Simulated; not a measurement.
# CsGdS2 (R-3m): the equilibrium volume, part 2 of 2

Aim: the volume at which the pressure of CsGdS2 (R-3m) vanishes. The start comes from a prototype table, not from a measured structure.

DFT PBEsol+U (U_eff = 6 eV on Gd 4f), scalar-relativistic, plane waves, PAW. The steps go on from the part before.

## 4. Full relaxation

Contents of input.yaml:

```yaml
crystal:
  lattice:
    - [2.041682843, 1.178766139, 7.9369323293]
    - [-2.041682843, 1.178766139, 7.9369323293]
    - [0.0, -2.357532278, 7.9369323293]
  atoms:
    - { symbol: Cs, position: [0.5, 0.5, 0.5] }
    - { symbol: Gd, position: [0.0, 0.0, 0.0], spin: 7.68 }
    - { symbol: S, position: [0.2715051986, 0.2715051986, 0.2715051986] }
    - { symbol: S, position: [0.7284948014, 0.7284948014, 0.7284948014] }
basis:
  ecutwfc: 420
kpoints:
  mp_grid: { grid: [9, 9, 9] }
hamiltonian:
  xc: pbesol
  hubbard: { sites: [{ species: Gd, l: f, u_eff: 6.0 }] }
scf:
  occupations: { method: gaussian, width: 0.02 }
  lower_state_search: "off"
output:
  forces: true
  stress: true
  eigenvalues: true
  populations: true
  hubbard: { sites: [{ species: Gd, l: f }] }
  write_density: true
  write_potential: true
  elf: true
  volumetric_format: npy
magnetization:
  spin_polarized: true
relax:
  adjacent_minimum: "off"
  f_tol: 0.005
  max_steps: 80
  cell: { stress_tol: 0.05 }
```

The run is started by

```console
$ dft run input.yaml --threads 8 --pin off --max-ram 14336MiB --backend cpu --events-out ev --progress --plain --runs-dir out
```

What it wrote:

```text
Warning: RAYON_NUM_THREADS=8 ignored (pool sized by the plan → 8); use --threads N
basis.fft_grid_basis auto: the FFT boxes are laid along the combinations [[1, -1, 0], [0, 1, 0], [0, -1, 1]] of the cell's own vectors, 4.083, 8.280 and 4.083 Å long. The dense box has 30×60×30 points. Along the cell's own vectors, as sized, it would have 60×60×60, 4.00 times as many. Of the 12 symmetry operations that the crystal satisfies within crystal.symmetry.tolerance (time reversal apart; of a slab, those that keep its plane) the dense box along the cell's own vectors carries 12, and the one as laid loses 8 of those. basis.fft_grid_basis: typed keeps the cell's own vectors: state it where this run's energies or levels are differenced outside the engine with another run's, or held beside a run that keeps those vectors. Those combinations have planes normal to reciprocal vector 3, as the cell's own vectors have. Each planar average written beside output.write_density, output.write_potential has a row for each plane of the box: 30. The volumetric files lie along those combinations, not along the cell's own vectors: a cube or XSF file states them, and fields.json those of NumPy files.
Cs: projections on atomic orbitals take those of the free atom [Kr 4d10] 5s2 5p6 6s1, of charge +0.00 (hamiltonian.pseudopotentials.projection_atoms); the dataset's partial waves leave at most 8.5e-6 of an orbital's norm unspanned inside its sphere
Gd: projections on atomic orbitals take those of the free atom [Kr 4d10] 4f7 5s2 5p6 5d1 6s2, of charge +0.00 (hamiltonian.pseudopotentials.projection_atoms); the dataset's partial waves leave at most 2.5e-4 of an orbital's norm unspanned inside its sphere
S: projections on atomic orbitals take those of the free atom [Ne] 3s2 3p4, of charge +0.00 (hamiltonian.pseudopotentials.projection_atoms); the dataset's partial waves leave at most 1.6e-7 of an orbital's norm unspanned inside its sphere
Engine: dft, aarch64-unknown-linux-gnu
Pseudopotentials: kind: paw
Pseudopotential: Cs, paw, valence charge 9, recommended cutoff 420 eV (normal), Cs.paw
Pseudopotential: Gd, paw, valence charge 18, recommended cutoff 420 eV (normal), Gd.paw
Pseudopotential: S, paw, valence charge 6, recommended cutoff 420 eV (normal), S.paw
Functional definition: PBEsol
  exchange = pbesol_x
  correlation = pbesol_c
Crystal: 4 atoms, lattice volume = 114.609 Å³
Basis set: ecut = 420 eV, 2241 PW (Γ), FFT grids on a1−a2, a2, −a2+a3, exchange–correlation on 60×120×60 points (8 copies of the dense FFT grid, shifted against one another)
Bands: 29, of which v1, the nominal top of the filled ones, is band 20 counted from 1 (19 counted from 0)
Symmetry: 12 space group operations
Space group: R-3m (ITA 166), of the structure as read, at distance tolerance 4.9e-5 Å
Magnetic group: BNS 166.97 (UNI 1327), of the structure as read, at distance tolerance 4.9e-5 Å
k-points: 85 of 729
Non-local potential: Cs, projectors of the file, l = 0: 3, l = 1: 2, l = 2: 2, l = 3: 2
Non-local potential: Gd, projectors of the file, l = 0: 3, l = 1: 2, l = 2: 2, l = 3: 3
Non-local potential: S, projectors of the file, l = 0: 2, l = 1: 2, l = 2: 2
PAW form: soft (Blöchl's): semilocal exchange-correlation on the pseudo side does not see the compensation charge
PAW frozen core: Cs, regenerated for the run's functional, and the local potential with it (the file was generated under x = pbe(κ = 0.804, μ = 0.2195149727645171), c = pbe(β = 0.06672455060314922))
PAW frozen core: Gd, regenerated for the run's functional, and the local potential with it (the file was generated under x = pbe(κ = 0.804, μ = 0.2195149727645171), c = pbe(β = 0.06672455060314922))
PAW frozen core: S, regenerated for the run's functional, and the local potential with it (the file was generated under x = pbe(κ = 0.804, μ = 0.2195149727645171), c = pbe(β = 0.06672455060314922))
PAW one-centre angular grid: Cs, 194 points (default); XC on 64 Gauss nodes
PAW one-centre angular grid: Gd, 590 points (default); XC on 64 Gauss nodes
PAW one-centre angular grid: S, 110 points (default); XC on 64 Gauss nodes
Initial density: superposition of atomic densities (chi_scale 0.1, normalization cell, long waves kept (reshape's long-wave potential 0.10 eV rms))
Starting moments: Σ|m| = 7.68 μB on 1 of 4 sites
Initial wavefunctions: pseudopotential atomic-orbital guess
Functional: x = pbesol(κ = 0.804, μ = 0.12345679012345678), c = pbesol(β = 0.046)
iter 1 solved again at ethr=2.05e-3 eV; its pass at ethr=3.10e-3 eV (dr2=8.00e-1 eV) is discarded
SCF iter   1: F=—  HF=-16587.819813 eV  |F-HF|=—  |Δ(HF+E_count)|=         —  Δρ=1.44e-1 (↑1.24e-1 ↓1.44e-1)  dr2=8.18e-1  dr2_m=1.88e1  M=7.000 μB ∫|m|=7.530 μB  β_m=1.00  ethr=2.05e-3  ⟨swp⟩=1.0  Hψ=30238  notcnv=0
preconditioner: auto → Resta (q_TF=auto, 2.280 Å⁻¹)  ε∞=4.4  [insulator: Δε(μ)=1.343 eV  Ē_g=10.711 eV  σ=0.020 eV  W_gap=1.00  n_scr=28 (ndim 8)  ℏωp=19.6 eV  f_vac=0.000  D(μ)=0.00/eV (n_scr^D=0)  ε∞_Penn≈4.4]
spin=Collinear: Resta preconditioning applied to the charge; magnetization (m = ρ↑ − ρ↓) channel mixes plain (no charge-response kernel on spin).
SCF iter   2: F=—  HF=-16584.906367 eV  |F-HF|=—  |Δ(HF+E_count)|=    2.91e0  Δρ=1.71e-2 (↑9.50e-3 ↓1.71e-2)  dr2=3.79e-1  dr2_m=9.72e-2  M=7.000 μB ∫|m|=7.301 μB  β_m=1.00  ethr=2.05e-3  ⟨swp⟩=2.8  Hψ=12175  notcnv=0  defer=118
SCF iter   3: F=—  HF=-16587.796455 eV  |F-HF|=—  |Δ(HF+E_count)|=    2.89e0  Δρ=2.68e-3 (↑2.68e-3 ↓2.57e-3)  dr2=3.46e-2  dr2_m=4.39e-4  M=7.000 μB ∫|m|=7.220 μB  β_m=0.30  ethr=9.72e-4  ⟨swp⟩=2.7  Hψ=9883  notcnv=0  defer=418
SCF iter   4: F=—  HF=-16589.447029 eV  |F-HF|=—  |Δ(HF+E_count)|=    1.65e0  Δρ=1.71e-3 (↑1.56e-3 ↓1.71e-3)  dr2=7.75e-3  dr2_m=1.23e-3  M=7.000 μB ∫|m|=7.211 μB  β_m=0.30  ethr=8.88e-5  ⟨swp⟩=3.7  Hψ=12259  notcnv=0  defer=420
SCF iter   5: F=—  HF=-16590.181267 eV  |F-HF|=—  |Δ(HF+E_count)|=   7.34e-1  Δρ=1.57e-3 (↑1.56e-3 ↓1.57e-3)  dr2=1.06e-3  dr2_m=2.16e-3  M=7.000 μB ∫|m|=7.205 μB  β_m=0.30  ethr=1.99e-5  ⟨swp⟩=3.2  Hψ=10316  notcnv=0  defer=420
SCF iter   6: F=—  HF=-16590.535625 eV  |F-HF|=—  |Δ(HF+E_count)|=   3.54e-1  Δρ=1.55e-3 (↑1.26e-3 ↓1.55e-3)  dr2=3.54e-4  dr2_m=1.96e-3  M=7.000 μB ∫|m|=7.199 μB  β_m=0.30  ethr=2.72e-6  ⟨swp⟩=2.5  Hψ=9750  notcnv=0  defer=414
SCF iter   7: F=—  HF=-16590.710166 eV  |F-HF|=—  |Δ(HF+E_count)|=   1.75e-1  Δρ=1.34e-3 (↑1.34e-3 ↓1.21e-3)  dr2=5.60e-5  dr2_m=1.70e-3  M=7.000 μB ∫|m|=7.195 μB  β_m=0.30  ethr=9.09e-7  ⟨swp⟩=2.5  Hψ=9720  notcnv=0  defer=411
Mixer restart at iter 7: flushing history
spin-set hold released at iteration 7 (site moments contracting): the magnetisation degrees of freedom join the quasi-Newton model from the next iteration; the mixer history was flushed
SCF iter   8: F=—  HF=-16590.796689 eV  |F-HF|=—  |Δ(HF+E_count)|=   8.65e-2  Δρ=1.11e-3 (↑1.03e-3 ↓1.11e-3)  dr2=2.39e-5  dr2_m=1.20e-3  M=7.000 μB ∫|m|=7.192 μB  β_m=0.65  ethr=1.44e-7  ⟨swp⟩=3.0  Hψ=9561  notcnv=0  defer=405
SCF iter   9: F=—  HF=-16590.883836 eV  |F-HF|=—  |Δ(HF+E_count)|=   8.71e-2  Δρ=6.60e-4 (↑6.60e-4 ↓1.33e-4)  dr2=3.37e-4  dr2_m=1.58e-4  M=7.000 μB ∫|m|=7.185 μB  β_m=0.61  ethr=6.14e-8  ⟨swp⟩=3.6  Hψ=13609  notcnv=0  defer=399
SCF iter  10: F=—  HF=-16590.883639 eV  |F-HF|=—  |Δ(HF+E_count)|=   1.97e-4  Δρ=1.60e-4 (↑1.57e-4 ↓1.60e-4)  dr2=2.79e-6  dr2_m=2.59e-5  M=7.000 μB ∫|m|=7.185 μB  β_m=0.69  ethr=6.14e-8  ⟨swp⟩=3.3  Hψ=10758  notcnv=0  defer=372
SCF iter  11: F=—  HF=-16590.883656 eV  |F-HF|=—  |Δ(HF+E_count)|=   1.71e-5  Δρ=7.43e-5 (↑7.43e-5 ↓4.44e-5)  dr2=1.45e-6  dr2_m=3.53e-6  M=7.000 μB ∫|m|=7.185 μB  β_m=0.84  ethr=7.14e-9  ⟨swp⟩=2.0  Hψ=9589  notcnv=0  defer=370
iter 12 did not close the SCF: its close was put off until two iterations running show no level that it waits for move by more than its bar (scf_convergence_deferred on its scf_iter line)
SCF iter  12: F=-16590.883658 eV  HF=-16590.883658 eV  |F-HF|=4.23e-8  |Δ(HF+E_count)|=   1.96e-6  Δρ=1.09e-5 (↑1.09e-5 ↓7.65e-6)  dr2=5.57e-8  dr2_m=8.20e-8  M=7.000 μB ∫|m|=7.185 μB  β_m=0.92  ethr=2.56e-10  ⟨swp⟩=15.0  Hψ=39945  notcnv=0
iter 13 did not close the SCF: its close was put off until two iterations running show no level that it waits for move by more than its bar (scf_convergence_deferred on its scf_iter line)
SCF iter  13: F=-16590.883659 eV  HF=-16590.883659 eV  |F-HF|=3.75e-9  |Δ(HF+E_count)|=   6.95e-8  Δρ=1.48e-6 (↑1.36e-6 ↓1.48e-6)  dr2=9.14e-9  dr2_m=9.54e-10  M=7.000 μB ∫|m|=7.185 μB  β_m=0.96  ethr=1.43e-10  ⟨swp⟩=6.4  Hψ=28349  notcnv=0
SCF iter  14: F=-16590.883659 eV  HF=-16590.883659 eV  |F-HF|=5.75e-10  |Δ(HF+E_count)|=   6.57e-9  Δρ=3.11e-7 (↑3.11e-7 ↓2.83e-7)  dr2=6.32e-10  dr2_m=6.02e-12  M=7.000 μB ∫|m|=7.185 μB  ethr=2.34e-11  ⟨swp⟩=5.9  Hψ=26441  notcnv=0
SCF 1 converged in 14 iterations: F = -16590.883659 eV  dr2 = 6.32e-10
relax step   1: F+E_penalty+E_count = -16590.88365852 eV  Δ(F+E_penalty+E_count) = +0.000e0 eV  max|allowed force component| = 6.201e-3 eV/Å  Δτ_max = 0.0000 Å  P = +0.001 GPa  Ω = 114.609 Å³  (14 SCF iters, dr2 threshold 1.00e-7 eV, accepted)
[... 13 lines left out ...]
relax step   2: F+E_penalty+E_count = -16590.88365696 eV  Δ(F+E_penalty+E_count) = +1.553e-6 eV  max|allowed force component| = 6.785e-3 eV/Å  Δτ_max = 0.0017 Å  P = +0.016 GPa  Ω = 114.628 Å³  energy of the carried Pulay correction = -1.166e-6 eV  (5 SCF iters, dr2 threshold 2.40e-9 eV, rejected (line search))
[... 11 lines left out ...]
relax step   3: F+E_penalty+E_count = -16590.88366309 eV  Δ(F+E_penalty+E_count) = -4.571e-6 eV  max|allowed force component| = 3.466e-4 eV/Å  Δτ_max = 0.0008 Å  P = +0.003 GPa  Ω = 114.630 Å³  energy of the carried Pulay correction = -1.267e-6 eV  (6 SCF iters, accepted)
[... 10 lines left out ...]
relax step   4: F+E_penalty+E_count = -16590.88366464 eV  Δ(F+E_penalty+E_count) = -1.558e-6 eV  max|allowed force component| = 3.469e-4 eV/Å  Δτ_max = 0.0000 Å  P = +0.003 GPa  Ω = 114.630 Å³  stress off target by 3.61e-3 GPa  SCF on the basis re-selected at this cell (its energy is not comparable with the rows above)  (4 SCF iters)
basis re-selected at this cell: Δ(F+E_penalty+E_count) = -1.558e-6 eV, ΔP = +0.000 GPa vs the last step (what re-selecting the basis moved, of the pressure what is left beyond the Pulay correction that the steps carried, after the strain that the cell walked since its last selection, with what the two solves' SCF thresholds leave and, on support functions, any second-order correction that the steps lacked; it is no measure of the basis error at this ecutwfc). This SCF's stress stands 3.61e-3 GPa from its target on what of the cell is left free (relax.cell.stress_tol is 5.00e-2 GPa) and its largest allowed force component is 3.47e-4 eV/Å (relax.f_tol is 5.00e-3 eV/Å): within both
SCF converged after 4 iterations
Magnetization: 7.0000 μB (23.0000 up, 16.0000 down)
Absolute magnetization: 7.1849 μB (∫|ρ↑−ρ↓|, with the PAW one-centre terms)
Spin contamination: 0.0110 ħ² per cell (⟨S²⟩ above its minimum at these occupations)
Per-site moments (μB) at R_I (Å): [(-0.001801284180125096, 1.4166530373999895), (6.980686773938955, 1.1464109264610807), (-0.03801905381333291, 1.1464109264610807), (-0.03801905381333325, 1.146410926461083)]
Free energy (F): -16590.883665 eV
Harris-Foulkes:  -16590.883665 eV  (|F-HF|=1.46e-11)
Internal energy: -16590.883665 eV  (E = F + TS)
E sigma→0 (E₀):  -16590.883665 eV
Fermi energy:    7.999978 eV
--- Per-component energies (eV) ---
  E_band       = -126.627173
  E_kinetic    = 762.679460
  E_local      = -3484.015163  (includes V_loc(G=0)·N_el)
  E_nonlocal   = 377.005377
  E_hartree    = 1465.870751
  E_xc         = -599.935149
  E_vxc        = -557.643294  (∫ρ·V_xc dr)
  E_hubbard    = 0.116540  (on-site DFT+U / exact-exchange correction)
  E_vhub       = -20.866653  (the Hubbard potential's part of the band-sum identity)
  E_paw        = -12497.345126  (= ΣΔE_a)
  E_vpaw       = -135.528379  (= ΣTr[D̂ρ^β])
  E_aug_tail   = 0.000002  (compensation charges beyond the density's cutoff)
  E_ewald      = -2616.189587
  E_core_change = 0.929229  (= ΣΔE_core)
  E_smearing   = -0.000000  (= −TS)
  E_closure    = 0.000000  (closes the sum)
  Σ components = -16590.883665   (vs F -16590.883665, Δ=0.00e0)
--- Forces (eV/Å), atoms counted from 1 ---
  atom   1  Cs     0.00000000    -0.00000000    -0.00000000
  atom   2  Gd    -0.00000000     0.00000000     0.00000000
  atom   3  S      0.00000000     0.00000000     0.00034690
  atom   4  S     -0.00000000    -0.00000000    -0.00034690
  max |Σ_I F_I| component: 2.31e-18 eV/Å
--- Stress (GPa, compression-positive) ---
        0.003611       0.000000      -0.000000
        0.000000       0.003611       0.000000
       -0.000000       0.000000       0.002356
  P = ⅓ Tr σ = 0.0032 GPa (0.032 kbar)
--- Band table (eV; the first three rows and the last of 170) ---
  k-point 0 ↑: bands = ["-36.9756", "-14.4265", "-14.2543", "-14.2543", "-13.8554", "-4.2312", "-3.7030", "-0.3945", "-0.1116", "-0.1116", "0.3104", "0.3104", "0.3187", "0.3441", "0.3441", "0.3871", "0.4544", "4.2050", "5.2489", "5.2489", "7.0150", "7.1156", "7.1156", "9.9747", "10.1834", "10.1834", "10.5772", "12.1295", "12.1295"]
[... 3 lines left out ...]
Occupation matrices written to <dir>
--- Relaxed structure (3 steps of the walk, 2 accepted, 1 SCFs on fresh bases) ---
  F+E_penalty+E_count = -16590.88366464 eV   max|allowed force component| = 3.469e-4 eV/Å   (the final SCF, on the basis selected at the relaxed cell)
  cell:  # Å, volume = 114.6297 Å³
    - [2.0418698735331335, 1.1788741211345424, 7.936889375509934]
    - [-2.0418698735331335, 1.1788741211345424, 7.936889375509934]
    - [1.6410151756055398e-34, -2.357748242269083, 7.936889375509934]
  atoms:
    - { symbol: Cs, position: [0.5000000000000002, 0.5000000000000002, 0.5000000000000002] }
    - { symbol: Gd, position: [2.2767028189700592e-21, 2.276702818970036e-21, 2.2767028189700213e-21] }
    - { symbol: S, position: [0.27153984899918343, 0.27153984899918343, 0.27153984899918343] }
    - { symbol: S, position: [0.7284601510008171, 0.7284601510008171, 0.728460151000817] }
--- Löwdin populations: 4 sites ---
  site symbol       q [e]    m [muB]
     0     Cs      8.2029    -0.0013
     1     Gd     17.4010     7.0866
     2      S      6.6177    -0.0457
     3      S      6.6177    -0.0457
  spilling = 0.004118 (of n_electrons = 39.000000)
--- Occupation matrices: 1 shell (run DFT+U table (all-electron-ortho-atomic); ε = 4.98e-6) ---
  Gd1 f_4F: site group D3d (-3m)
  Gd1 f_4F up     Tr n = 6.9971  λ = 0.999 0.999 0.999 1.000 1.000 1.000 1.000  [2× z(x2-y2) 0.41 (T1u 1.00) Eu(1.00) | y(3x2-y2) 0.60 (T1u 1.00) A2u(1.00) | x(x2-3y2) 1.00 (T2u 1.00) A1u(1.00) | 2× xz2 0.41 (T2u 1.00) Eu(1.00) | z3 0.60 (A2u 1.00) A2u(1.00)]
  Gd1 f_4F dn     Tr n = 0.0362  λ = 0.000 0.003 0.003 0.003 0.008 0.008 0.011  [z3 0.60 (A2u 1.00) A2u(1.00) | 2× xz2 0.44 (T2u 1.00) Eu(1.00) | x(x2-3y2) 1.00 (T2u 1.00) A1u(1.00) | 2× z(x2-y2) 0.44 (T1u 1.00) Eu(1.00) | y(3x2-y2) 0.60 (T1u 1.00) A2u(1.00)]
  Tr n, λ and their labels are of the run-group-symmetrised matrices; stabiliser: 12 of 24 elements of G0×{1,Θ} (closed), max defect 6.1e-15 at τ = 1.1e-6
```

It took 23 s on 8 threads of Arm Neoverse V2, shared host; peak memory 1.1 GiB.

Step by step:

```csv
step,energy from step 1 (meV/atom),largest force component (eV/Å),pressure (GPa),volume (Å³/atom)
1,0.0,0.006,0.00,28.652
2,0.0,0.007,0.02,28.657
3,0.0,0.000,0.00,28.657
4,0.0,0.000,0.00,28.657
```

Step 1 is the start. Step 2 was tried and not accepted. Step 4 repeats the geometry before it on a plane-wave basis chosen anew for the final cell, which leaves the energy as it was.

In short: volume 28.657 Å³/atom, pressure 0.00 GPa, mesh gap 1.77 eV, spin moments in the atoms' spheres Gd 6.98 μB.

## 5. The way to zero pressure

```csv
step,level,mesh,relaxed,volume (Å³/atom),pressure (GPa)
2,PBEsol+U,6×6×6,nothing,29.705,-2.63
3,PBEsol+U,6×6×6,all,28.652,0.01
4,PBEsol+U,9×9×9,all,28.657,0.00
```

The cell before and after:

| cell as typed | before | after | change |
| --- | --- | --- | --- |
| a (Å) | 8.054 | 8.280 | +2.8 % |
| b (Å) | 8.054 | 8.280 | +2.8 % |
| c (Å) | 8.054 | 8.280 | +2.8 % |
| α (°) | 30.44 | 28.55 | -1.88° |
| β (°) | 30.44 | 28.55 | -1.88° |
| γ (°) | 30.44 | 28.55 | -1.88° |
| volume (Å³/atom) | 29.705 | 28.657 | -3.5 % |
| shortest distance (Å) | 2.883 | 2.779 | -3.6 % |
| space group | R-3m | R-3m | same |

## 6. Outcome

This closing draws on all 2 parts. Changes of volume or cell count from the first structure of part 1.

| quantity | value |
| --- | --- |
| volume | 28.657 Å³/atom |
| pressure | 0.00 GPa |
| conventional cell | a = 4.084 Å, b = 4.084 Å, c = 23.811 Å, α = 90.00°, β = 90.00°, γ = 120.00° |
| gap on the mesh | 1.77 eV |
| spin moments in spheres | Gd 6.98 μB |

In words: Over the 3 runs shown the cell moved from 29.71 to 28.66 Å³/atom, a change of -3.5 %, where the pressure is zero within 0.01 GPa. With a Hubbard U or exact exchange the result depends on the state in which the open shell ends, and a lower one can't be excluded. Spin–orbit coupling is left out, though the cell holds Gd; it splits the 4f levels.
